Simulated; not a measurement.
Debugging a comparison of dispersion corrections of C4H10GeO, SMILES C=CCC[O][GeH3] (the Python package of the program (0.2.0)).

The script, `run_disp.py`:
```python
# -*- coding: utf-8 -*-
"""Size of D3 and D4 in C4H10GeO."""

import dft as az

GEOMETRY = """
C     2.32000   -0.98250    0.37050
C     1.59400   -0.83640   -0.74180
C     0.90160    0.45850   -1.07260
C    -0.28390    0.72450   -0.14310
O    -1.23360   -0.30360   -0.28440
Ge   -2.59900    0.05030    0.83530
H     2.42620   -0.16780    1.08030
H     2.81810   -1.92490    0.57360
H     1.52540   -1.66420   -1.44140
H     1.62760    1.29760   -1.00290
H     0.53490    0.41440   -2.12090
H    -0.72810    1.70470   -0.43070
H     0.08530    0.78640    0.90640
H    -3.22980    1.42070    0.47760
H    -2.08380    0.07890    2.29730
H    -3.67480   -1.05680    0.69680
"""


def main():
    molecule = az.Crystal.molecule()
    for line in GEOMETRY.strip().splitlines():
        symbol, *xyz = line.split()
        molecule = molecule.atom(symbol, [float(v) for v in xyz])

    calc = (
        molecule.calculation()
        .basis(gaussian="def2-SVP")
        .spin("collinear", total=1)
    )
    for name in ["pbe0", "blyp"]:
        for correction in ("d3bj", "d4"):
            rep = calc.functional(name, dispersion=correction).run().report
            print(f"{name:8s} {correction:5s} total {rep['free_energy_ev']:.5f} eV, of which dispersion {1000 * rep['dispersion']['energy']['ev']:.2f} meV")


if __name__ == "__main__":
    main()
```

`python run_disp.py` gives:
```text
Traceback (most recent call last):
  File "run_disp.py", line 44, in <module>
    main()
    ~~~~^^
  File "run_disp.py", line 39, in main
    rep = calc.functional(name, dispersion=correction).run().report
          ~~~~~~~~~~~~~~~~~~~~~~~~~~~~~~~~~~~~~~~~~~~~~~~~^^
  ...
dft.GaussianBasisError: a molecule whose nuclei and cores have a total charge of 74 cannot have a net charge of 0 together with 1 unpaired electrons
```
(Library frames cut from the traceback.)

What is wrong, and how is it mended?

The fault: the count of unpaired electrons doesn't fit the count of electrons. The change:

```diff
--- before
+++ after
@@ -31,7 +31,3 @@
 
-    calc = (
-        molecule.calculation()
-        .basis(gaussian="def2-SVP")
-        .spin("collinear", total=1)
-    )
+    calc = molecule.calculation().basis(gaussian="def2-SVP")
     for name in ["pbe0", "blyp"]:
```

After the fix:

```console
$ python run_disp.py
pbe0     d3bj  total -62849.44142 eV, of which dispersion -301.22 meV
pbe0     d4    total -62849.42879 eV, of which dispersion -288.60 meV
blyp     d3bj  total -62862.73273 eV, of which dispersion -723.19 meV
blyp     d4    total -62862.75410 eV, of which dispersion -744.56 meV
```

Notes:
- Total energies depend on the basis set; only differences at equal settings carry meaning.
- The geometry is a force-field or estimated start, not a minimum of this method, and the basis set is short of its limit. D4 holds the three-body term, and d3bj doesn't.
- The whole script took 30 s on 1 thread of Arm Neoverse V1, with other jobs on the host, peak memory 0.44 GiB.
